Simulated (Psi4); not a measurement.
# CAM-B3LYP/def2-SVP (core potential) run of TaF5 (tantalum pentafluoride)

What is the vertical ionisation energy of TaF5 (tantalum pentafluoride) at CAM-B3LYP/def2-SVP (core potential)? 

The results are computed with Psi4 1.11.

6 further runs of the same task are left out: 6 that didn't finish.

## (1) The structure to begin with

The species is TaF5 (6 atoms), meant as a singlet with charge 0. SMILES: `F[Ta](F)(F)(F)F`. Geometry: relaxed at PBE0-D4/def2-TZVP.

Bond lengths: F1–Ta2 1.876 Å, Ta2–F3 1.846 Å, Ta2–F4 1.846 Å, Ta2–F5 1.876 Å, Ta2–F6 1.846 Å. Angles: F1–Ta2–F3 90.0°, F1–Ta2–F4 90.0°, F1–Ta2–F5 180.0°, F1–Ta2–F6 90.0°, F3–Ta2–F4 120.0°, F3–Ta2–F5 90.0°, F3–Ta2–F6 120.0°, F4–Ta2–F5 90.0°, F4–Ta2–F6 120.0°, F5–Ta2–F6 90.0°.

## (2) Energy and forces at CAM-B3LYP/def2-SVP (core potential)

Input file input.inp:

```
memory 2200 MB

molecule {
  0 1
  F
  Ta 1 1.875655
  F 2 1.846017 1 90.00452
  F 2 1.846006 3 119.99813 1 -90.00423
  F 2 1.875656 4 90.00129 1 -179.98803
  F 2 1.84602 4 119.99062 5 89.99406
  symmetry c1
}

set puream true
set e_convergence 1e-09
set d_convergence 1e-08
set scf_type pk
set dft_radial_points 99
set dft_spherical_points 590

result = gradient('cam-b3lyp/def2-SVP')
```

The run is started by

```console
$ psi4 -i input.inp -o input.out -n 1
```

input.out:

```text
[...]
    !!!  WARNING: ECP capability is in beta. Please check occupations closely.  !!!
[...]
  Running in c1 symmetry.
[...]
  Nuclear repulsion =  316.002977635872980
[...]
  Multiplicity = 1
[...]
  Nalpha       = 29
  Nbeta        = 29
[...]
    Number of basis functions: 102
[...]
   @RKS iter   1:  -555.56416327667171   -1.03796e+00   1.07694e-02 ADIIS/DIIS
[...]
   @RKS iter  12:  -556.03377031091713   -3.75167e-12   9.57454e-09 DIIS
[...]
    Orbital Energies [Eh]
    ---------------------
    Doubly Occupied:
       1A    -24.810481     2A    -24.810466     3A    -24.810448
       4A    -24.777574     5A    -24.777403     6A     -2.978827
       7A     -1.728155     8A     -1.728153     9A     -1.722222
      10A     -1.283697    11A     -1.255304    12A     -1.252619
      13A     -1.252603    14A     -1.211443    15A     -0.616446
      16A     -0.608116    17A     -0.608110    18A     -0.599275
      19A     -0.599271    20A     -0.589168    21A     -0.545738
      22A     -0.544451    23A     -0.543236    24A     -0.543233
      25A     -0.513460    26A     -0.513460    27A     -0.506404
      28A     -0.503741    29A     -0.503726
[...]
  @RKS Final Energy:  -556.03377031091713
   => Energetics <=
    Nuclear Repulsion Energy =            316.0029776358729805
    One-Electron Energy =               -1420.7864039025494094
    Two-Electron Energy =                 592.3344460059757921
    DFT Exchange-Correlation Energy =     -43.5847900502163483
    Empirical Dispersion Energy =           0.0000000000000000
    VV10 Nonlocal Energy =                  0.0000000000000000
    Total Energy =                       -556.0337703109171343
[...]
 Multipole Moments:
 ------------------------------------------------------------------------------------
     Multipole            Electronic (a.u.)      Nuclear  (a.u.)        Total (a.u.)
 ------------------------------------------------------------------------------------
 L = 1.  Multiply by 2.5417464519 to convert [e a0] to [Debye]
 Dipole X            :          0.0008138           -0.0006908            0.0001230
 Dipole Y            :         -0.0056301            0.0052320           -0.0003982
 Dipole Z            :         -0.0000121            0.0000088           -0.0000033
 Magnitude           :                                                    0.0004167
[...]
  -Total Gradient:
     Atom            X                  Y                   Z
    ------   -----------------  -----------------  -----------------
       1       -0.000000906054     0.000007367470     0.003765697922
       2        0.000000528368    -0.000024769373    -0.000000486932
       3        0.000077722001     0.005592688134    -0.000000421833
       4       -0.004802415369    -0.002759503436    -0.000000018941
       5       -0.000000149201     0.000006739712    -0.003765194642
       6        0.004710473849    -0.002865612544     0.000000415483
[...]
```

It took 42 s on 1 thread of Intel Xeon Platinum 8375C at 2.90GHz (Ice Lake), shared host; peak memory 1.2 GiB.

## (3) The doublet cation, same level

Input file run.py:

```python
import psi4

psi4.set_memory('2200 MB')
psi4.set_num_threads(1)
psi4.set_output_file('f5ta.out', False)

mol = psi4.geometry("""
1 2
F     -1.030170    -1.289830     0.890600
Ta     0.000080    -0.000050     0.000020
F      1.542230    -0.861760     0.535750
F     -0.806180    -0.458120    -1.596180
F      1.030090     1.290020    -0.890420
F     -0.736030     1.319740     1.060250
symmetry c1
no_reorient
no_com
""")

psi4.set_options({
    'basis': 'def2-SVP',
    'reference': 'uks',
    'puream': True,
    'e_convergence': 1e-09,
    'd_convergence': 1e-08,
    'scf_type': 'pk',
    'dft_radial_points': 99,
    'dft_spherical_points': 590,
    'maxiter': 100,
})

e, wfn = psi4.gradient("cam-b3lyp", return_wfn=True)
psi4.oeprop(wfn, "LOWDIN_CHARGES", "QUADRUPOLE", "WIBERG_LOWDIN_INDICES")
print('gradient / Eh bohr^-1')
print(e.np.round(6))
print(f'energy = {wfn.energy():.10f} Eh')
```

The run is started by

```console
$ python run.py
```

f5ta.out, shortened:

```text
[...]
  Running in c1 symmetry.
[...]
  Nuclear repulsion =  316.003001731711834
[...]
  Multiplicity = 2
[...]
  Nalpha       = 29
  Nbeta        = 28
[...]
    Number of basis functions: 102
[...]
   @UKS iter   1:  -555.05041213616812   -4.81812e-01   9.56999e-03 DIIS/ADIIS
[...]
   @UKS iter  56:  -555.47447113812086   -6.19593e-11   9.74799e-09 DIIS
[...]
   @S^2 Observed:                7.646341172E-01
[...]
  @UKS Final Energy:  -555.47447113812086
   => Energetics <=
    Nuclear Repulsion Energy =            316.0030017317118336
    One-Electron Energy =               -1405.3396171243543904
    Two-Electron Energy =                 577.1269563017547171
    DFT Exchange-Correlation Energy =     -43.2648120472329651
    Empirical Dispersion Energy =           0.0000000000000000
    VV10 Nonlocal Energy =                  0.0000000000000000
    Total Energy =                       -555.4744711381208617
[...]
  -Total Gradient:
     Atom            X                  Y                   Z
    ------   -----------------  -----------------  -----------------
       1        0.017273337784     0.021644654422    -0.014937693661
       2        0.000037283006    -0.000029135031     0.000000743644
       3        0.013534689693    -0.007608160985     0.004636729652
       4       -0.007110823271    -0.004028568366    -0.014060848854
       5       -0.017287699289    -0.021632126450     0.014939092681
       6       -0.006410928458     0.011641980201     0.009447034197
[...]
 Multipole Moments:
 ------------------------------------------------------------------------------------
     Multipole            Electronic (a.u.)      Nuclear  (a.u.)        Total (a.u.)
 ------------------------------------------------------------------------------------
 L = 1.  Multiply by 2.5417464519 to convert [e a0] to [Debye]
 Dipole X            :         -0.0005770            0.0009449            0.0003679
 Dipole Y            :          0.0001456           -0.0003779           -0.0002324
 Dipole Z            :         -0.0004102            0.0004913            0.0000811
 Magnitude           :                                                    0.0004426
 L = 2.  Multiply by 1.3450342976 to convert [e a0^2] to [Debye ang]
 Quadrupole XX       :       -214.8801293          182.9537873          -31.9263420
 Quadrupole XY       :        -21.6406850           23.3496546            1.7089696
[...]
```

Standard output:

```text
gradient / Eh bohr^-1
[[ 1.7273e-02  2.1645e-02 -1.4938e-02]
 [ 3.7000e-05 -2.9000e-05  1.0000e-06]
 [ 1.3535e-02 -7.6080e-03  4.6370e-03]
 [-7.1110e-03 -4.0290e-03 -1.4061e-02]
 [-1.7288e-02 -2.1632e-02  1.4939e-02]
 [-6.4110e-03  1.1642e-02  9.4470e-03]]
energy = -555.4744711381 Eh
```

Run time: 2.1 min. Hardware: 1 thread of Intel Xeon Platinum 8375C at 2.90GHz (Ice Lake), shared host; peak memory 1.2 GiB.

## (4) Outcome

Level: CAM-B3LYP/def2-SVP (core potential).

| quantity | value |
| --- | --- |
| singlet TaF5: total energy | -556.03377 Eh |
| singlet TaF5: dipole moment | 0.00 D |
| singlet TaF5: HOMO energy | -13.71 eV |
| singlet TaF5: LUMO energy | -1.36 eV |
| singlet TaF5: HOMO–LUMO gap | 12.35 eV |
| singlet TaF5: largest force on an atom | 0.288 eV/Å |
| doublet cation: total energy | -555.47447 Eh |
| doublet cation: HOMO energy (highest over α and β) | -20.70 eV |
| doublet cation: LUMO energy (lowest over α and β) | -16.66 eV |
| doublet cation: ⟨S²⟩ | 0.765 |
| doublet cation: largest force on an atom | 1.618 eV/Å |
| vertical ionisation energy (to the doublet cation) | 15.219 eV |

What this shows: Removing an electron at fixed nuclei costs 15.22 eV (351 kcal/mol). The largest force (singlet TaF5) is 0.29 eV/Å: the shape isn't a stationary point for this species at this level. The negative HOMO energy of the first species, 13.71 eV, lies 1.51 eV below that difference.
